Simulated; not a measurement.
# Molecular dynamics of Si16BW8F3

Input:

```yaml
accuracy: low
crystal:
  lattice:
    - [6.4276, 0.0, 0.0]
    - [0.0, 6.4276, 0.0]
    - [0.0, 0.0, 19.535618]
  atoms:
    - { symbol: Si, position: [0.0, 0.0, 0.1853367] }
    - { symbol: Si, position: [0.25, 0.25, 0.117441] }
    - { symbol: W, position: [0.0, 0.0, 0.0511886] }
    - { symbol: Si, position: [0.25, 0.25, 0.3857374] }
    - { symbol: Si, position: [0.0, 0.0, 0.3178416] }
    - { symbol: W, position: [0.25, 0.25, 0.2515892] }
    - { symbol: Si, position: [0.0, 0.5, 0.1853367] }
    - { symbol: Si, position: [0.25, 0.75, 0.117441] }
    - { symbol: W, position: [0.0, 0.5, 0.0511886] }
    - { symbol: Si, position: [0.25, 0.75, 0.3857374] }
    - { symbol: Si, position: [0.0, 0.5, 0.3178416] }
    - { symbol: W, position: [0.25, 0.75, 0.2515892] }
    - { symbol: Si, position: [0.5, 0.0, 0.1853367] }
    - { symbol: Si, position: [0.75, 0.25, 0.117441] }
    - { symbol: W, position: [0.5, 0.0, 0.0511886] }
    - { symbol: Si, position: [0.75, 0.25, 0.3857374] }
    - { symbol: Si, position: [0.5, 0.0, 0.3178416] }
    - { symbol: W, position: [0.75, 0.25, 0.2515892] }
    - { symbol: Si, position: [0.5, 0.5, 0.1853367] }
    - { symbol: Si, position: [0.75, 0.75, 0.117441] }
    - { symbol: W, position: [0.5, 0.5, 0.0511886] }
    - { symbol: Si, position: [0.75, 0.75, 0.3857374] }
    - { symbol: Si, position: [0.5, 0.5, 0.3178416] }
    - { symbol: W, position: [0.75, 0.75, 0.2515892] }
    - { symbol: B, position: [0.0262548, 0.4921414, 0.5992425] }
    - { symbol: F, position: [-0.1774427, 0.4988694, 0.6093011] }
    - { symbol: F, position: [0.1222771, 0.3123753, 0.6093011] }
    - { symbol: F, position: [0.1339301, 0.6651794, 0.6093011] }
basis:
  ecutwfc: 420.0
kpoints:
  mp_grid: { grid: [3, 3, 1] }
hamiltonian:
  xc: pbesol
  pseudopotentials: { kind: paw, paw: { folder: soft_1 } }
scf:
  occupations: { method: fermi_dirac, width: 0.1 }
  lower_state_search: "off"
md:
  timestep: 1.5
  n_steps: 180
  ensemble: nve
  initial_velocities: zero
  seed: 294609
  initial_site_velocities:
    - { site: 24, velocity: [0.007067, 0.0, -0.019415] }
    - { site: 25, velocity: [0.007067, 0.0, -0.019415] }
    - { site: 26, velocity: [0.007067, 0.0, -0.019415] }
    - { site: 27, velocity: [0.007067, 0.0, -0.019415] }
  constraints: [{ sites: [1, 2, 7, 8, 13, 14, 19, 20] }]
```

Command:

```bash
$ dft run input.yaml --threads 4 --pin off --max-ram 10240MiB --backend cpu --events-out ev --progress --plain --runs-dir out
```

It starts from an unrelaxed structure (largest force component 2.85 eV/Å).

Output, in part (step lines):

```
md step     0: t =     0.00 fs  T =   580.2 K  F+E_penalty+E_count = -94551.22443669 eV  E_kin = 1.499969 eV  conserved = -94549.72446738 eV  (12 SCF iters)
md step     1: t =     1.50 fs  T =   584.8 K  F+E_penalty+E_count = -94551.23641268 eV  E_kin = 1.511842 eV  conserved = -94549.72457088 eV  (7 SCF iters)
md step     2: t =     3.00 fs  T =   597.3 K  F+E_penalty+E_count = -94551.26900411 eV  E_kin = 1.544154 eV  conserved = -94549.72484987 eV  (7 SCF iters)
md step     3: t =     4.50 fs  T =   616.0 K  F+E_penalty+E_count = -94551.31783269 eV  E_kin = 1.592581 eV  conserved = -94549.72525171 eV  (7 SCF iters)
md step     4: t =     6.00 fs  T =   638.6 K  F+E_penalty+E_count = -94551.37654823 eV  E_kin = 1.650841 eV  conserved = -94549.72570772 eV  (8 SCF iters)
md step     5: t =     7.50 fs  T =   662.1 K  F+E_penalty+E_count = -94551.43787619 eV  E_kin = 1.711723 eV  conserved = -94549.72615323 eV  (5 SCF iters)
md step     6: t =     9.00 fs  T =   683.9 K  F+E_penalty+E_count = -94551.49464977 eV  E_kin = 1.768109 eV  conserved = -94549.72654060 eV  (3 SCF iters)
md step     7: t =    10.50 fs  T =   701.6 K  F+E_penalty+E_count = -94551.54062312 eV  E_kin = 1.813784 eV  conserved = -94549.72683905 eV  (4 SCF iters)
[... lines left out ...]
md step   180: t =   270.00 fs  T =   674.0 K  F+E_penalty+E_count = -94551.46879363 eV  E_kin = 1.742425 eV  conserved = -94549.72636909 eV  (8 SCF iters)
```

The steps, from the saved trajectory:

| time (fs) | T (K) | potential energy less start (eV) | conserved less start (meV/atom) |
| --- | --- | --- | --- |
| 0.0 | 580 | 0.000 | 0.00 |
| 9.0 | 684 | -0.270 | -0.07 |
| 18.0 | 691 | -0.288 | -0.07 |
| 27.0 | 641 | -0.157 | -0.02 |
| 36.0 | 706 | -0.329 | -0.08 |
| 45.0 | 629 | -0.128 | -0.04 |
| 54.0 | 623 | -0.111 | -0.02 |
| 63.0 | 719 | -0.361 | -0.09 |
| 72.0 | 629 | -0.127 | -0.03 |
| 81.0 | 586 | -0.016 | -0.04 |
| 90.0 | 584 | -0.013 | -0.07 |
| 99.0 | 479 | 0.262 | -0.03 |
| 108.0 | 429 | 0.390 | -0.04 |
| 117.0 | 411 | 0.437 | -0.06 |
| 126.0 | 320 | 0.672 | -0.05 |
| 135.0 | 218 | 0.936 | -0.02 |
| 144.0 | 213 | 0.948 | -0.03 |
| 153.0 | 258 | 0.831 | -0.05 |
| 162.0 | 259 | 0.829 | -0.04 |
| 171.0 | 258 | 0.832 | -0.03 |
| 180.0 | 328 | 0.652 | -0.04 |
| 189.0 | 420 | 0.414 | -0.06 |
| 198.0 | 444 | 0.352 | -0.04 |
| 207.0 | 466 | 0.295 | -0.04 |
| 216.0 | 510 | 0.179 | -0.06 |
| 225.0 | 509 | 0.184 | -0.03 |
| 234.0 | 560 | 0.051 | -0.04 |
| 243.0 | 650 | -0.182 | -0.07 |
| 252.0 | 627 | -0.121 | -0.05 |
| 261.0 | 600 | -0.051 | -0.02 |
| 270.0 | 674 | -0.244 | -0.07 |

All steps were run. The conserved energy stayed within 0.093 meV per atom of its start (net change -0.068 meV per atom), so the integration is sound. A run of 0.27 ps of so small a system gives no equilibrium averages. Limits of this set-up: coarse k mesh, slab without dipole correction, no dispersion correction for a molecule that may bind weakly, PAW files made for another functional, low accuracy level.

Mean squared displacements from the first frame to the last: Si 0.01 Å², W 0.00 Å², B 5.29 Å², F 5.78 Å².

Last frame:

```xyz
28
Lattice="6.4276 0.0000 0.0000 0.0000 6.4276 0.0000 0.0000 0.0000 19.5356" Properties=species:S:1:pos:R:3
Si -0.007 0.010 3.575
Si 1.607 1.607 2.294
W 0.000 0.000 1.000
Si 1.698 1.478 7.492
Si -0.041 0.020 6.131
W 1.585 1.628 4.885
Si 0.007 3.219 3.598
Si 1.607 4.821 2.294
W 0.000 3.214 1.000
Si 1.595 5.113 7.491
Si -0.011 3.232 6.280
W 1.583 4.823 4.885
Si 3.209 0.007 3.577
Si 4.821 1.607 2.294
W 3.214 0.000 1.000
Si 4.747 1.618 7.401
Si 3.251 0.010 6.123
W 4.815 1.646 4.845
Si 3.197 3.221 3.587
Si 4.821 4.821 2.294
W 3.214 3.214 1.000
Si 4.779 4.848 7.379
Si 3.214 3.239 6.192
W 4.819 4.809 4.827
B 2.328 2.904 10.959
F 1.036 3.200 10.960
F 2.757 1.724 11.380
F 3.188 3.803 10.543
```

Time of the run: 54 min on 4 threads of Intel(R) Xeon(R) Processor @ 2.50GHz (Skylake/Cascade Lake), on a shared host, peak memory 2.5 GiB.
